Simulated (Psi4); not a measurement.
# CdH2O2 (Cd(OH)2): r2SCAN/def2-SV(P) (core potential, sweep point 1)

Aim: the energy change on altering one bond length of CdH2O2 (Cd(OH)2) at r2SCAN/def2-SV(P) (core potential, sweep point 1), from 2 runs. The job is set up through a Python script.

The results are computed with Psi4 1.11.

## Step 1: The system as given

CdH2O2 has 5 atoms, charge 0, and is taken as a singlet. As SMILES, `[OH][Cd][OH]`. Geometry: a GFN1-xTB relaxation, a rough one for these elements and not checked as a minimum.

Bond lengths: Cd1–O2 1.912 Å, Cd1–O4 1.913 Å, O2–H3 0.960 Å, O4–H5 0.960 Å. Angles: O2–Cd1–O4 178.8°, Cd1–O2–H3 109.7°, Cd1–O4–H5 110.0°.

## Step 2: A single-point energy at r2SCAN/def2-SV(P) (core potential, sweep point 1)

File cdh2o2.py:

```python
import psi4

psi4.set_memory('1600 MB')
psi4.set_num_threads(1)
psi4.set_output_file('psi4.out', False)

geom = psi4.geometry("""
0 1
Cd     0.014030    -0.008910     0.004050
O      0.012050     0.026000     1.916220
H     -0.384340     0.844150     2.224620
O     -0.022050    -0.026980    -1.908260
H      0.380310    -0.834250    -2.236630
symmetry c1
""")

options = {'basis': 'def2-SV(P)', 'puream': True, 'scf_type': 'pk', 'dft_radial_points': 99, 'dft_spherical_points': 590}
psi4.set_options(options)

result, w = psi4.energy("r2scan", molecule=geom, return_wfn=True)
print(f'r2scan energy: {result:.10f} Eh')
for k, v in sorted(psi4.core.scalar_variables().items()):
    print(f'{k:45s} {v:18.10f}')
```

On the command line:

```bash
$ python cdh2o2.py
```

psi4.out:

```text
[...]
    !!!  WARNING: ECP capability is in beta. Please check occupations closely.  !!!
[...]
  Running in c1 symmetry.
[...]
  Nuclear repulsion =  117.082884707559430
[...]
  Multiplicity = 1
[...]
  Nalpha       = 19
  Nbeta        = 19
[...]
    Number of basis functions: 56
[...]
   @RKS iter   1:  -318.73508195683871   -6.01016e-01   1.91719e-02 ADIIS/DIIS
[...]
   @RKS iter   9:  -319.21029068933768   -3.59206e-08   6.98882e-07 DIIS
[...]
    Orbital Energies [Eh]
    ---------------------
    Doubly Occupied:
       1A    -18.930085     2A    -18.929774     3A     -4.126865
       4A     -2.635632     5A     -2.632269     6A     -2.631287
       7A     -0.906002     8A     -0.892028     9A     -0.529117
      10A     -0.493796    11A     -0.491249    12A     -0.487404
      13A     -0.487215    14A     -0.406457    15A     -0.366354
      16A     -0.277851    17A     -0.269773    18A     -0.254618
      19A     -0.226309
[...]
  @RKS Final Energy:  -319.21029068933768
   => Energetics <=
    Nuclear Repulsion Energy =            117.0828847075594297
    One-Electron Energy =                -739.2960234935731023
    Two-Electron Energy =                 336.4152080316848128
    DFT Exchange-Correlation Energy =     -33.4123599350088156
    Empirical Dispersion Energy =           0.0000000000000000
    VV10 Nonlocal Energy =                  0.0000000000000000
    Total Energy =                       -319.2102906893376826
[...]
 Multipole Moments:
 ------------------------------------------------------------------------------------
     Multipole            Electronic (a.u.)      Nuclear  (a.u.)        Total (a.u.)
 ------------------------------------------------------------------------------------
 L = 1.  Multiply by 2.5417464519 to convert [e a0] to [Debye]
 Dipole X            :          0.3508486           -0.3247681            0.0260805
 Dipole Y            :         -0.1684706            0.1626325           -0.0058381
 Dipole Z            :          0.0142383           -0.0291919           -0.0149536
 Magnitude           :                                                    0.0306250
[...]
```

Standard output:

```text
r2scan energy: -319.2102906893 Eh
CURRENT ENERGY                                   -319.2102906893
CURRENT REFERENCE ENERGY                         -319.2102906893
DD SOLVATION ENERGY                                 0.0000000000
DFT FUNCTIONAL TOTAL ENERGY                      -319.2102906893
DFT TOTAL ENERGY                                 -319.2102906893
DFT VV10 ENERGY                                     0.0000000000
DFT XC ENERGY                                     -33.4123599350
GRID ELECTRONS ALPHA                               19.0000000257
GRID ELECTRONS BETA                                19.0000000257
GRID ELECTRONS TOTAL                               38.0000000514
NUCLEAR REPULSION ENERGY                          117.0828847076
ONE-ELECTRON ENERGY                              -739.2960234936
PCM POLARIZATION ENERGY                             0.0000000000
PE ENERGY                                           0.0000000000
SCF ITERATION ENERGY                             -319.2102906893
SCF ITERATIONS                                      9.0000000000
SCF TOTAL ENERGY                                 -319.2102906893
TWO-ELECTRON ENERGY                               336.4152080317
XC GRID RADIAL POINTS                              99.0000000000
XC GRID SPHERICAL POINTS                          590.0000000000
XC GRID TOTAL POINTS                           279778.0000000000
```

Wall time 21 s (1 thread of Intel Xeon Platinum 8259CL at 2.50GHz (Skylake/Cascade Lake), shared host); peak memory 1.2 GiB.

## Step 3: The distorted shape

File calc.py:

```python
import psi4

psi4.set_memory(1600000000)
psi4.set_num_threads(1)
psi4.set_output_file('cdh2o2.out', False)

geom = psi4.geometry("""
0 1
Cd     0.015614    -0.036838    -1.525705
O      0.012050     0.026000     1.916220
H     -0.384340     0.844150     2.224620
O     -0.020466    -0.054908    -3.438015
H      0.381894    -0.862178    -3.766385
units angstrom
symmetry c1
""")

psi4.set_options({
    'puream': True,
    'scf_type': 'pk',
    'dft_radial_points': 99,
    'dft_spherical_points': 590,
})

e_tot, wfn = psi4.energy('r2scan/def2-SV(P)', return_wfn=True)
print(f'r2scan/def2-SV(P) energy: {e_tot:.10f} Eh')
```

On the command line:

```bash
$ python calc.py
```

cdh2o2.out:

```text
[...]
    !!!  WARNING: ECP capability is in beta. Please check occupations closely.  !!!
[...]
  Running in c1 symmetry.
[...]
  Nuclear repulsion =   92.674452381686635
[...]
  Multiplicity = 1
[...]
  Nalpha       = 19
  Nbeta        = 19
[...]
    Number of basis functions: 56
[...]
   @RKS iter   1:  -318.41406563616891   -5.23643e-01   2.08075e-02 ADIIS/DIIS
[...]
   @RKS iter  14:  -319.08156376139669   -1.51170e-08   8.60200e-07 DIIS
[...]
    Orbital Energies [Eh]
    ---------------------
    Doubly Occupied:
       1A    -18.964276     2A    -18.900030     3A     -4.158696
       4A     -2.667273     5A     -2.665561     6A     -2.662778
       7A     -0.931281     8A     -0.831690     9A     -0.543324
      10A     -0.521675    11A     -0.520817    12A     -0.520208
      13A     -0.519551    14A     -0.411480    15A     -0.329424
      16A     -0.309058    17A     -0.272486    18A     -0.211419
      19A     -0.181552
[...]
  @RKS Final Energy:  -319.08156376139669
   => Energetics <=
    Nuclear Repulsion Energy =             92.6744523816866348
    One-Electron Energy =                -690.0026306886140901
    Two-Electron Energy =                 311.5332632125913506
    DFT Exchange-Correlation Energy =     -33.2866486670605326
    Empirical Dispersion Energy =           0.0000000000000000
    VV10 Nonlocal Energy =                  0.0000000000000000
    Total Energy =                       -319.0815637613966942
[...]
 Multipole Moments:
 ------------------------------------------------------------------------------------
     Multipole            Electronic (a.u.)      Nuclear  (a.u.)        Total (a.u.)
 ------------------------------------------------------------------------------------
 L = 1.  Multiply by 2.5417464519 to convert [e a0] to [Debye]
 Dipole X            :          0.3679953           -0.3386324            0.0293630
 Dipole Y            :         -0.4462524            0.4070785           -0.0391739
 Dipole Z            :        -14.5422928           13.3603289           -1.1819638
 Magnitude           :                                                    1.1829773
[...]
```

The script printed:

```text
r2scan/def2-SV(P) energy: -319.0815637614 Eh
```

It took 22 s on 1 thread of Intel Xeon Platinum 8259CL at 2.50GHz (Skylake/Cascade Lake), shared host; peak memory 1.1 GiB.

## Step 4: Summary of results

Level: r2SCAN/def2-SV(P) (core potential, sweep point 1).

| quantity | value |
| --- | --- |
| first shape: total energy | -319.21029 Eh |
| first shape: dipole moment | 0.08 D |
| first shape: HOMO energy | -6.16 eV |
| first shape: LUMO energy | -1.50 eV |
| first shape: HOMO–LUMO gap | 4.66 eV |
| distorted shape: total energy | -319.08156 Eh |
| distorted shape: dipole moment | 3.01 D |
| distorted shape: HOMO energy | -4.94 eV |
| distorted shape: LUMO energy | -4.59 eV |
| distorted shape: HOMO–LUMO gap | 0.35 eV |
| energy change with the Cd1–O2 bond stretched from 1.912 to 3.443 Å | 3.503 eV |

What this shows: One bond (distorted shape) is far stretched, which a spin-restricted single reference describes badly; a broken-symmetry solution may lie lower. With the Cd1–O2 bond stretched from 1.912 to 3.443 Å the energy rises by 3.50 eV (81 kcal/mol). The first shape isn't relaxed at this level, so the change isn't measured from a minimum. A restricted reference can't describe the breaking bond well at this length.
